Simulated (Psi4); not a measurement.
# BeH2O2 (Be(OH)2) at wB97X-D/cc-pwCVTZ (density fitting, sweep point 5)

Aim: the vertical ionisation energy of BeH2O2 (Be(OH)2) at wB97X-D/cc-pwCVTZ (density fitting, sweep point 5), from 2 runs. 

The results are computed with Psi4 1.11.

### 1 The system as given

BeH2O2: 5 atoms, total charge 0, spin state singlet. As SMILES, `[OH][Be][OH]`. The shape comes from GFN2-xTB, which is rough for such elements, and wasn't checked as a minimum.

Bond lengths: Be1–O2 1.385 Å, Be1–O4 1.384 Å, O2–H3 0.939 Å, O4–H5 0.939 Å. Angles: O2–Be1–O4 179.6°, Be1–O2–H3 178.5°, Be1–O4–H5 178.3°.

### 2 A single-point energy at wB97X-D/cc-pwCVTZ (density fitting, sweep point 5)

Contents of calc.inp:

```
memory 1600 mb

molecule m {
  Be     0.002550    -0.004700     0.001640
  O     -0.177660     0.408560     1.311130
  H     -0.310140     0.709990     2.190770
  O      0.185700    -0.425820    -1.304360
  H      0.299550    -0.688030    -2.199180
  symmetry c1
}

set basis cc-pwCVTZ
set puream true
set scf_type df
set dft_radial_points 99
set dft_spherical_points 590

result = energy("wb97x-d")
```

Command:

```
psi4 -i calc.inp -o calc.out -n 1
```

calc.out (excerpt; [...] marks lines left out):

```text
[...]
  Running in c1 symmetry.
[...]
  Nuclear repulsion =   49.921347714579518
[...]
  Multiplicity = 1
[...]
  Nalpha       = 11
  Nbeta        = 11
[...]
    Number of basis functions: 157
[...]
   @DF-RKS iter   1:  -166.14058749637132   -7.26751e-01   6.95370e-03 ADIIS/DIIS
[...]
   @DF-RKS iter   7:  -166.53512642508153   -4.33730e-08   5.73402e-07 DIIS
[...]
    Orbital Energies [Eh]
    ---------------------
    Doubly Occupied:
       1A    -19.214079     2A    -19.213919     3A     -4.093724
       4A     -1.064674     5A     -1.059780     6A     -0.616466
       7A     -0.605203     8A     -0.419653     9A     -0.419646
      10A     -0.386631    11A     -0.386599
[...]
  @DF-RKS Final Energy:  -166.53512642508153
   => Energetics <=
    Nuclear Repulsion Energy =             49.9213477145795181
    One-Electron Energy =                -328.0135352109968494
    Two-Electron Energy =                 126.1495471016715015
    DFT Exchange-Correlation Energy =     -14.5920455435885650
    Empirical Dispersion Energy =          -0.0004404867471301
    VV10 Nonlocal Energy =                  0.0000000000000000
    Total Energy =                       -166.5351264250815575
[...]
 Multipole Moments:
 ------------------------------------------------------------------------------------
     Multipole            Electronic (a.u.)      Nuclear  (a.u.)        Total (a.u.)
 ------------------------------------------------------------------------------------
 L = 1.  Multiply by 2.5417464519 to convert [e a0] to [Debye]
 Dipole X            :          0.0009761           -0.0153682           -0.0143922
 Dipole Y            :          0.0002063            0.0313919            0.0315983
 Dipole Z            :         -0.0013088           -0.0118925           -0.0132013
 Magnitude           :                                                    0.0371465
[...]
```

It took 12 s on 1 thread of AMD EPYC 7R43 (Zen 3), shared host; peak memory 1.2 GiB.

### 3 The doublet cation at the same level

Contents of beh2o2.in:

```
memory 1.6 GB

molecule {
  1 2
  Be     0.002550    -0.004700     0.001640
  O     -0.177660     0.408560     1.311130
  H     -0.310140     0.709990     2.190770
  O      0.185700    -0.425820    -1.304360
  H      0.299550    -0.688030    -2.199180
  symmetry c1
}

set {
  basis cc-pwCVTZ
  reference uks
  puream true
  scf_type df
  dft_radial_points 99
  dft_spherical_points 590
  maxiter 150
}

E, wfn = energy("wb97x-d", return_wfn=True)
```

Command:

```
psi4 -i beh2o2.in -o beh2o2.out -n 1
```

beh2o2.out (excerpt; [...] marks lines left out):

```text
[...]
  Running in c1 symmetry.
[...]
  Nuclear repulsion =   49.921347714579518
[...]
  Multiplicity = 2
[...]
  Nalpha       = 11
  Nbeta        = 10
[...]
    Number of basis functions: 157
[...]
   @DF-UKS iter   1:  -165.96338368184632   -5.49547e-01   4.40546e-03 DIIS/ADIIS
[...]
   @DF-UKS iter   8:  -166.11756150172320   -3.51056e-07   4.38539e-07 DIIS
[...]
   @S^2 Observed:                7.659735264E-01
[...]
    Orbital Energies [Eh]
    ---------------------
    Alpha Occupied:
       1A    -19.570005     2A    -19.569583     3A     -4.403037
       4A     -1.406548     5A     -1.400993     6A     -0.940127
       7A     -0.926014     8A     -0.774199     9A     -0.751415
      10A     -0.738808    11A     -0.712960
    Alpha Virtual:
      12A     -0.142887    13A     -0.085706    14A     -0.076794
      15A     -0.071021    16A     -0.022566    17A      0.028258
      18A      0.030533    19A      0.037735    20A      0.040395
      21A      0.201364    22A      0.201478    23A      0.279353
      24A      0.279467    25A      0.328203    26A      0.359238
[...]
  @DF-UKS Final Energy:  -166.11756150172320
   => Energetics <=
    Nuclear Repulsion Energy =             49.9213477145795181
    One-Electron Energy =                -320.9000559193403888
    Two-Electron Energy =                 119.2526316678960825
    DFT Exchange-Correlation Energy =     -14.3910444781112794
    Empirical Dispersion Energy =          -0.0004404867471301
    VV10 Nonlocal Energy =                  0.0000000000000000
    Total Energy =                       -166.1175615017232019
[...]
 Multipole Moments:
 ------------------------------------------------------------------------------------
     Multipole            Electronic (a.u.)      Nuclear  (a.u.)        Total (a.u.)
 ------------------------------------------------------------------------------------
 L = 1.  Multiply by 2.5417464519 to convert [e a0] to [Debye]
 Dipole X            :         -0.0014448           -0.0153682           -0.0168130
 Dipole Y            :          0.0055403            0.0313919            0.0369322
 Dipole Z            :          0.0003184           -0.0118925           -0.0115741
 Magnitude           :                                                    0.0421975
[...]
```

Wall time 19 s (1 thread of AMD EPYC 7R43 (Zen 3), shared host); peak memory 1.2 GiB.

### 4 Outcome

At wB97X-D/cc-pwCVTZ (density fitting, sweep point 5):

```
                                          quantity          value
                      singlet BeH2O2: total energy  -166.53513 Eh
                     singlet BeH2O2: dipole moment         0.09 D
                       singlet BeH2O2: HOMO energy      -10.52 eV
                       singlet BeH2O2: LUMO energy        1.66 eV
                     singlet BeH2O2: HOMO–LUMO gap       12.18 eV
                 singlet BeH2O2: dispersion energy   -1.16 kJ/mol
                      doublet cation: total energy  -166.11756 Eh
doublet cation: HOMO energy (highest over α and β)      -17.79 eV
 doublet cation: LUMO energy (lowest over α and β)      -12.23 eV
                 doublet cation: dispersion energy   -1.16 kJ/mol
                              doublet cation: ⟨S²⟩          0.766
vertical ionisation energy (to the doublet cation)      11.363 eV
```

What this shows: Removing an electron at fixed nuclei costs 11.36 eV (262 kcal/mol). The negative HOMO energy of the first species, 10.52 eV, lies 0.84 eV below that difference.
